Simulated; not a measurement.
# Alloy of ZnSe and CdSe (9 of 48 Zn sites exchanged), 96 atoms

How does this alloy cell relax, and what gap do PBEsol and HSE06 give?

Program: an electronic-structure code, PAW, plane waves. These are calculated values, not measurements.

## (1) The system as built

96 atoms (39 Zn, 9 Cd, 48 Se); a = 12.115 Å, b = 13.990 Å, c = 13.250 Å, α = 90.00°, β = 90.00°, γ = 90.00°. All atoms were shaken off their sites by about 0.02 Å along each axis.

The runs, in order: (2) PBEsol cell relaxation at the single k point (¼, ¼, ¼), on 1 × NVIDIA GB300 Max-Q with 8 threads of Arm Neoverse-V2; (3) HSE06 single point at the single k point (¼, ¼, ¼), on 1 × NVIDIA GB300 Max-Q with 8 threads of Arm Neoverse-V2.

## (2) Relaxing cell and atoms with PBEsol

in.yaml

```yaml
crystal:
  lattice:
    - [12.115425, 0.000000, 0.000000]
    - [0.000000, 13.989686, 0.000000]
    - [0.000000, 0.000000, 13.249758]
  atoms:
    - { symbol: Zn, position: [0.997253, 0.171997, 0.002735] }
    - { symbol: Zn, position: [0.997533, 0.167634, 0.501900] }
    - { symbol: Zn, position: [0.332063, 0.169146, 0.002360] }
    - { symbol: Zn, position: [0.334491, 0.170079, 0.500296] }
    - { symbol: Zn, position: [0.166401, 0.415144, 0.002562] }
    - { symbol: Zn, position: [0.164324, 0.417629, 0.496778] }
    - { symbol: Zn, position: [0.999977, 0.664760, 0.003136] }
    - { symbol: Zn, position: [0.999869, 0.663731, 0.503335] }
    - { symbol: Zn, position: [0.664076, 0.164651, 0.999029] }
    - { symbol: Zn, position: [0.500559, 0.415364, 0.000026] }
    - { symbol: Zn, position: [0.497904, 0.416589, 0.501750] }
    - { symbol: Zn, position: [0.335023, 0.668735, 0.999055] }
    - { symbol: Zn, position: [0.332643, 0.667755, 0.501412] }
    - { symbol: Zn, position: [0.165643, 0.916033, 0.999147] }
    - { symbol: Zn, position: [0.831598, 0.418131, 0.000994] }
    - { symbol: Zn, position: [0.667619, 0.665656, 0.999066] }
    - { symbol: Zn, position: [0.500186, 0.915309, 0.000232] }
    - { symbol: Zn, position: [0.832565, 0.917400, 0.001157] }
    - { symbol: Zn, position: [0.835399, 0.916944, 0.499309] }
    - { symbol: Zn, position: [0.163720, 0.085095, 0.248794] }
    - { symbol: Zn, position: [0.166955, 0.083715, 0.750747] }
    - { symbol: Zn, position: [0.001760, 0.332951, 0.249916] }
    - { symbol: Zn, position: [0.001120, 0.335595, 0.752491] }
    - { symbol: Zn, position: [0.500991, 0.084785, 0.248992] }
    - { symbol: Zn, position: [0.500990, 0.081914, 0.749517] }
    - { symbol: Zn, position: [0.334067, 0.335164, 0.751094] }
    - { symbol: Zn, position: [0.167441, 0.586625, 0.253360] }
    - { symbol: Zn, position: [0.166513, 0.585707, 0.749393] }
    - { symbol: Zn, position: [0.001730, 0.833185, 0.251166] }
    - { symbol: Zn, position: [0.997015, 0.834123, 0.749883] }
    - { symbol: Zn, position: [0.835177, 0.080455, 0.751371] }
    - { symbol: Zn, position: [0.668517, 0.332212, 0.252111] }
    - { symbol: Zn, position: [0.666927, 0.334432, 0.752351] }
    - { symbol: Zn, position: [0.498863, 0.583247, 0.252754] }
    - { symbol: Zn, position: [0.495520, 0.582866, 0.749376] }
    - { symbol: Zn, position: [0.334479, 0.833820, 0.247930] }
    - { symbol: Zn, position: [0.835472, 0.585465, 0.248420] }
    - { symbol: Zn, position: [0.664375, 0.833676, 0.250836] }
    - { symbol: Zn, position: [0.661869, 0.831128, 0.748471] }
    - { symbol: Cd, position: [0.667670, 0.165577, 0.499626] }
    - { symbol: Cd, position: [0.171907, 0.918212, 0.497344] }
    - { symbol: Cd, position: [0.832824, 0.416746, 0.499560] }
    - { symbol: Cd, position: [0.665951, 0.668609, 0.498235] }
    - { symbol: Cd, position: [0.497235, 0.915307, 0.497627] }
    - { symbol: Cd, position: [0.332621, 0.335356, 0.251016] }
    - { symbol: Cd, position: [0.832708, 0.084367, 0.252073] }
    - { symbol: Cd, position: [0.332877, 0.833452, 0.749926] }
    - { symbol: Cd, position: [0.833089, 0.582193, 0.749875] }
    - { symbol: Se, position: [0.997667, 0.167492, 0.186004] }
    - { symbol: Se, position: [0.997495, 0.167787, 0.691098] }
    - { symbol: Se, position: [0.336383, 0.169353, 0.188354] }
    - { symbol: Se, position: [0.335628, 0.167931, 0.687629] }
    - { symbol: Se, position: [0.167200, 0.415803, 0.187139] }
    - { symbol: Se, position: [0.166156, 0.415237, 0.684193] }
    - { symbol: Se, position: [0.000459, 0.665702, 0.189724] }
    - { symbol: Se, position: [0.998940, 0.667826, 0.687145] }
    - { symbol: Se, position: [0.663354, 0.167809, 0.184639] }
    - { symbol: Se, position: [0.664108, 0.166878, 0.687997] }
    - { symbol: Se, position: [0.501994, 0.419280, 0.191956] }
    - { symbol: Se, position: [0.503153, 0.415312, 0.689333] }
    - { symbol: Se, position: [0.334756, 0.667415, 0.186315] }
    - { symbol: Se, position: [0.336265, 0.665712, 0.688898] }
    - { symbol: Se, position: [0.167015, 0.917060, 0.186473] }
    - { symbol: Se, position: [0.165888, 0.918907, 0.686105] }
    - { symbol: Se, position: [0.833452, 0.417687, 0.185868] }
    - { symbol: Se, position: [0.833248, 0.415328, 0.687588] }
    - { symbol: Se, position: [0.667651, 0.667518, 0.185253] }
    - { symbol: Se, position: [0.664959, 0.667795, 0.687521] }
    - { symbol: Se, position: [0.500896, 0.916474, 0.182926] }
    - { symbol: Se, position: [0.499319, 0.916453, 0.687920] }
    - { symbol: Se, position: [0.831931, 0.916105, 0.185315] }
    - { symbol: Se, position: [0.834575, 0.916702, 0.687981] }
    - { symbol: Se, position: [0.165402, 0.081031, 0.436174] }
    - { symbol: Se, position: [0.164942, 0.082558, 0.937814] }
    - { symbol: Se, position: [0.997159, 0.332722, 0.436355] }
    - { symbol: Se, position: [0.001027, 0.333860, 0.939788] }
    - { symbol: Se, position: [0.499696, 0.082353, 0.437199] }
    - { symbol: Se, position: [0.497736, 0.081200, 0.938447] }
    - { symbol: Se, position: [0.333736, 0.335573, 0.435892] }
    - { symbol: Se, position: [0.333739, 0.333863, 0.935702] }
    - { symbol: Se, position: [0.168650, 0.581587, 0.440015] }
    - { symbol: Se, position: [0.166364, 0.582286, 0.935565] }
    - { symbol: Se, position: [0.002155, 0.835888, 0.438587] }
    - { symbol: Se, position: [0.000060, 0.832709, 0.937833] }
    - { symbol: Se, position: [0.832913, 0.082765, 0.436850] }
    - { symbol: Se, position: [0.832788, 0.084888, 0.934982] }
    - { symbol: Se, position: [0.667697, 0.332563, 0.438221] }
    - { symbol: Se, position: [0.667269, 0.333492, 0.937981] }
    - { symbol: Se, position: [0.498335, 0.583582, 0.438714] }
    - { symbol: Se, position: [0.500026, 0.584483, 0.938815] }
    - { symbol: Se, position: [0.333210, 0.834520, 0.436396] }
    - { symbol: Se, position: [0.333107, 0.835411, 0.935481] }
    - { symbol: Se, position: [0.832983, 0.583799, 0.436458] }
    - { symbol: Se, position: [0.832527, 0.583743, 0.939040] }
    - { symbol: Se, position: [0.665045, 0.833557, 0.436492] }
    - { symbol: Se, position: [0.665172, 0.834099, 0.937876] }
  symmetry: { detect: false }
kpoints:
  mp_grid: { grid: [1, 1, 1], shift: [0.25, 0.25, 0.25] }
hamiltonian:
  xc: pbesol
scf:
  occupations: { method: fermi_dirac, width: 0.01 }
relax:
  f_tol: 0.03
  max_steps: 80
  escape_saddle: false
  adjacent_minimum: "off"
  cell: { fix: [alpha, beta, gamma] }
output:
  forces: true
  eigenvalues: true
  populations: true
```

Run with:

```sh
$ dft run in.yaml --threads 8 --pin off --max-ram 118750MiB --runs-dir r --events-out ev --progress --plain --backend cuda --devices 0,
```

Only the run's report was kept, not its log:

| item | value |
| --- | --- |
| plane waves | 43775 |
| k points | 1 |
| bands | 850 |
| electrons | 1416 |
| SCF iterations of the last step | 6 |
| free energy (eV) | -462035.4126 |
| E at zero smearing (eV) | -462035.4126 |
| Fermi energy (eV) | 8.036 |
| largest force (eV/Å) | 0.009 on atom 20 |
| pressure (GPa) | 0.00 |

Wall time 18 s (1 × NVIDIA GB300 Max-Q with 8 threads of Arm Neoverse-V2, shared host); peak host memory 2.6 GiB.

Step by step (solves on a freshly chosen basis count as rows, and their energies jump a little):

| accepted step | energy change (eV) | largest force component (eV/Å) | SCF cycles | pressure (GPa) |
| --- | --- | --- | --- | --- |
| 1 | 0.000 | 2.193 | 10 | 0.67 |
| 2 | -3.500 | 0.220 | 8 | -0.54 |
| 3 | -3.640 | 0.072 | 7 | 0.16 |
| 4 | -3.650 | 0.007 | 7 | 0.00 |
| 5 | -3.649 | 0.007 | 6 | 0.00 |

Largest shifts, less the median shift:

| atom | shift (Å) | dx | dy | dz |
| --- | --- | --- | --- | --- |
| Se91 | 0.237 | -0.003 | -0.216 | -0.098 |
| Se95 | 0.227 | 0.147 | 0.133 | -0.111 |
| Se77 | 0.224 | -0.151 | 0.117 | -0.116 |
| Se92 | 0.223 | -0.001 | -0.039 | 0.220 |
| Se87 | 0.209 | -0.145 | 0.080 | -0.128 |
| Se85 | 0.196 | 0.151 | -0.034 | 0.120 |
| Se75 | 0.192 | 0.170 | -0.072 | -0.055 |
| Se51 | 0.182 | -0.052 | -0.139 | -0.105 |

|  | before | after | change |
| --- | --- | --- | --- |
| a (Å) | 12.115 | 12.101 | -0.12 % |
| b (Å) | 13.990 | 13.979 | -0.08 % |
| c (Å) | 13.250 | 13.255 | +0.04 % |
| volume (Å³/atom) | 23.393 | 23.354 | -0.17 % |

Bond lengths by pair after relaxation (within a distance cut, which drops stretched bonds):

| pair | count | mean (Å) | spread (Å) | least | most |
| --- | --- | --- | --- | --- | --- |
| Cd–Se | 36 | 2.605 | 0.008 | 2.587 | 2.617 |
| Se–Zn | 156 | 2.448 | 0.014 | 2.421 | 2.475 |

Top filled level 6.958 eV, lowest empty level 9.115 eV: 2.16 eV apart at the single k point (¼, ¼, ¼).

## (3) HSE06 single point

in.yaml

```yaml
crystal:
  lattice:
    - [12.100642, 0.000000, 0.000000]
    - [0.000000, 13.978584, 0.000000]
    - [0.000000, 0.000000, 13.254553]
  atoms:
    - { symbol: Zn, position: [0.001821, 0.167734, 0.997453] }
    - { symbol: Zn, position: [0.006138, 0.167435, 0.503962] }
    - { symbol: Zn, position: [0.332124, 0.167486, 0.996644] }
    - { symbol: Zn, position: [0.330241, 0.171465, 0.504098] }
    - { symbol: Zn, position: [0.165567, 0.418132, 0.996445] }
    - { symbol: Zn, position: [0.164264, 0.417354, 0.503979] }
    - { symbol: Zn, position: [0.002555, 0.667602, 0.001506] }
    - { symbol: Zn, position: [0.004379, 0.667809, 0.497755] }
    - { symbol: Zn, position: [0.665781, 0.167336, 0.998447] }
    - { symbol: Zn, position: [0.499308, 0.418009, 0.996199] }
    - { symbol: Zn, position: [0.497923, 0.417568, 0.504518] }
    - { symbol: Zn, position: [0.331995, 0.663767, 0.001743] }
    - { symbol: Zn, position: [0.329722, 0.657953, 0.497343] }
    - { symbol: Zn, position: [0.164510, 0.917795, 0.003189] }
    - { symbol: Zn, position: [0.833947, 0.415717, 0.003564] }
    - { symbol: Zn, position: [0.664430, 0.667599, 0.003100] }
    - { symbol: Zn, position: [0.501015, 0.917594, 0.003526] }
    - { symbol: Zn, position: [0.834729, 0.915844, 0.996505] }
    - { symbol: Zn, position: [0.838012, 0.915923, 0.504710] }
    - { symbol: Zn, position: [0.166871, 0.083266, 0.247488] }
    - { symbol: Zn, position: [0.166491, 0.087571, 0.753057] }
    - { symbol: Zn, position: [0.001943, 0.334960, 0.247309] }
    - { symbol: Zn, position: [0.000596, 0.330823, 0.753322] }
    - { symbol: Zn, position: [0.497006, 0.082782, 0.244584] }
    - { symbol: Zn, position: [0.498323, 0.087086, 0.756157] }
    - { symbol: Zn, position: [0.332650, 0.334679, 0.749951] }
    - { symbol: Zn, position: [0.165402, 0.584769, 0.250077] }
    - { symbol: Zn, position: [0.166247, 0.581455, 0.749490] }
    - { symbol: Zn, position: [0.998921, 0.831102, 0.247446] }
    - { symbol: Zn, position: [0.999343, 0.835354, 0.752306] }
    - { symbol: Zn, position: [0.835569, 0.082274, 0.753728] }
    - { symbol: Zn, position: [0.664153, 0.336709, 0.244542] }
    - { symbol: Zn, position: [0.665451, 0.332322, 0.756258] }
    - { symbol: Zn, position: [0.498186, 0.584359, 0.247685] }
    - { symbol: Zn, position: [0.497697, 0.580603, 0.752495] }
    - { symbol: Zn, position: [0.332517, 0.831477, 0.244472] }
    - { symbol: Zn, position: [0.834815, 0.584003, 0.244954] }
    - { symbol: Zn, position: [0.668182, 0.832656, 0.244851] }
    - { symbol: Zn, position: [0.667367, 0.837109, 0.755979] }
    - { symbol: Cd, position: [0.665051, 0.166319, 0.503829] }
    - { symbol: Cd, position: [0.166773, 0.917543, 0.497464] }
    - { symbol: Cd, position: [0.835413, 0.414485, 0.497654] }
    - { symbol: Cd, position: [0.664467, 0.669753, 0.497486] }
    - { symbol: Cd, position: [0.497282, 0.917933, 0.498761] }
    - { symbol: Cd, position: [0.332319, 0.333597, 0.251740] }
    - { symbol: Cd, position: [0.834482, 0.083563, 0.249034] }
    - { symbol: Cd, position: [0.333188, 0.829595, 0.755225] }
    - { symbol: Cd, position: [0.835063, 0.585992, 0.753858] }
    - { symbol: Se, position: [0.009452, 0.172100, 0.181456] }
    - { symbol: Se, position: [0.000344, 0.166753, 0.689434] }
    - { symbol: Se, position: [0.331720, 0.159389, 0.180363] }
    - { symbol: Se, position: [0.333311, 0.167934, 0.689696] }
    - { symbol: Se, position: [0.159168, 0.423419, 0.181134] }
    - { symbol: Se, position: [0.163934, 0.415460, 0.689419] }
    - { symbol: Se, position: [0.001701, 0.666860, 0.185947] }
    - { symbol: Se, position: [0.010023, 0.672920, 0.682844] }
    - { symbol: Se, position: [0.657659, 0.171490, 0.183380] }
    - { symbol: Se, position: [0.667153, 0.166355, 0.700659] }
    - { symbol: Se, position: [0.505172, 0.422813, 0.180047] }
    - { symbol: Se, position: [0.501922, 0.415306, 0.690029] }
    - { symbol: Se, position: [0.331704, 0.664938, 0.186329] }
    - { symbol: Se, position: [0.332973, 0.655730, 0.682394] }
    - { symbol: Se, position: [0.164546, 0.916463, 0.189060] }
    - { symbol: Se, position: [0.159725, 0.923470, 0.693823] }
    - { symbol: Se, position: [0.833991, 0.415923, 0.188861] }
    - { symbol: Se, position: [0.832891, 0.408154, 0.694148] }
    - { symbol: Se, position: [0.665352, 0.666172, 0.188512] }
    - { symbol: Se, position: [0.655952, 0.673221, 0.694319] }
    - { symbol: Se, position: [0.500696, 0.915701, 0.188438] }
    - { symbol: Se, position: [0.507128, 0.923756, 0.694896] }
    - { symbol: Se, position: [0.834599, 0.908647, 0.180053] }
    - { symbol: Se, position: [0.833419, 0.916372, 0.690252] }
    - { symbol: Se, position: [0.169230, 0.092670, 0.432366] }
    - { symbol: Se, position: [0.166518, 0.083023, 0.937618] }
    - { symbol: Se, position: [0.010850, 0.327585, 0.432118] }
    - { symbol: Se, position: [0.999293, 0.333863, 0.937897] }
    - { symbol: Se, position: [0.486846, 0.090717, 0.428384] }
    - { symbol: Se, position: [0.498889, 0.083334, 0.940301] }
    - { symbol: Se, position: [0.331295, 0.336646, 0.448894] }
    - { symbol: Se, position: [0.332388, 0.334267, 0.936333] }
    - { symbol: Se, position: [0.163843, 0.579632, 0.435350] }
    - { symbol: Se, position: [0.166049, 0.584147, 0.934954] }
    - { symbol: Se, position: [0.992441, 0.829243, 0.431740] }
    - { symbol: Se, position: [0.001029, 0.832779, 0.937389] }
    - { symbol: Se, position: [0.845068, 0.080341, 0.445849] }
    - { symbol: Se, position: [0.834060, 0.083606, 0.939597] }
    - { symbol: Se, position: [0.655348, 0.338289, 0.428487] }
    - { symbol: Se, position: [0.666821, 0.334457, 0.940447] }
    - { symbol: Se, position: [0.491668, 0.577312, 0.432082] }
    - { symbol: Se, position: [0.499027, 0.584504, 0.937517] }
    - { symbol: Se, position: [0.332592, 0.819082, 0.428902] }
    - { symbol: Se, position: [0.332689, 0.832629, 0.951982] }
    - { symbol: Se, position: [0.842822, 0.588118, 0.429403] }
    - { symbol: Se, position: [0.833329, 0.584059, 0.950997] }
    - { symbol: Se, position: [0.676835, 0.843079, 0.428035] }
    - { symbol: Se, position: [0.666046, 0.833772, 0.940562] }
  symmetry: { detect: false }
kpoints:
  mp_grid: { grid: [1, 1, 1], shift: [0.25, 0.25, 0.25] }
hamiltonian:
  xc: hse06
scf:
  occupations: { method: fermi_dirac, width: 0.01 }
output:
  forces: true
  eigenvalues: true
  populations: true
  eigenstates: { kpoints: [[0.25, 0.25, 0.25]], e_range: [-6.0, 6.0], localisation: true }
```

Run with:

```sh
$ dft run in.yaml --threads 8 --pin off --max-ram 118750MiB --runs-dir r --events-out ev --progress --plain --backend cuda --devices 0,
```

The log of this run was not kept. Its report gave:

| item | value |
| --- | --- |
| plane waves | 43775 |
| k points | 1 |
| bands | 850 |
| electrons | 1416 |
| SCF iterations | 21 |
| outer exchange loops | 3 |
| free energy (eV) | -466425.8669 |
| E at zero smearing (eV) | -466425.8669 |
| Fermi energy (eV) | 8.096 |
| largest force (eV/Å) | 0.056 on atom 85 |

It took 3.1 min on 1 × NVIDIA GB300 Max-Q with 8 threads of Arm Neoverse-V2, shared host; peak host memory 10 GiB.

Spacing of the frontier levels at the single k point (¼, ¼, ¼): 3.29 eV (6.452 to 9.740 eV).

Frontier states and how far they spread:

| level (eV) | spin | filling | atoms sharing it | main element | its share | largest atom |
| --- | --- | --- | --- | --- | --- | --- |
| -0.49 | both | 2.00 | 68.2 | Se | 0.77 | – |
| -0.40 | both | 2.00 | 58.8 | Se | 0.78 | – |
| -0.39 | both | 2.00 | 63.5 | Se | 0.78 | – |
| -0.32 | both | 2.00 | 53.9 | Se | 0.78 | – |
| -0.30 | both | 2.00 | 67.8 | Se | 0.78 | – |
| -0.13 | both | 2.00 | 68.8 | Se | 0.79 | – |
| 0.00 | both | 2.00 | 57.8 | Se | 0.80 | – |
| 3.29 | both | 0.00 | 94.7 | Se | 0.48 | – |

The largest force by HSE06 is only 0.06 eV/Å (on Se85), so the positions lie close to this level's own in this cell.

## (4) Outcome

```
             level           time  top filled to lowest empty (eV)
PBEsol, relaxation     18 s (GPU)                             2.16
             HSE06  3.1 min (GPU)                             3.29
```

```
     quantity                                                                         value
   relaxation                                              5 recorded steps, 3.65 eV gained
largest shift                                                                 0.24 Å (Se91)
 relaxed cell  a = 12.101 Å, b = 13.979 Å, c = 13.255 Å, α = 90.00°, β = 90.00°, γ = 90.00°
   mean bonds                                                    Cd–Se 2.605, Se–Zn 2.448 Å
```

**Reading.** The relaxation lowers the energy by 3.65 eV; the largest shift is 0.24 Å (Se91), while the volume changes by -0.2 %. The mean lengths of the listed bonds run from Se–Zn 2.45 Å to Cd–Se 2.61 Å. At the same k points, PBEsol gives a spacing 1.13 eV smaller than the 3.29 eV of HSE06. Spin–orbit coupling is left out, which matters for the band edges of the heavier elements here. With one k point the spacing samples only the states that fold onto it, so it can exceed the gap over the zone.
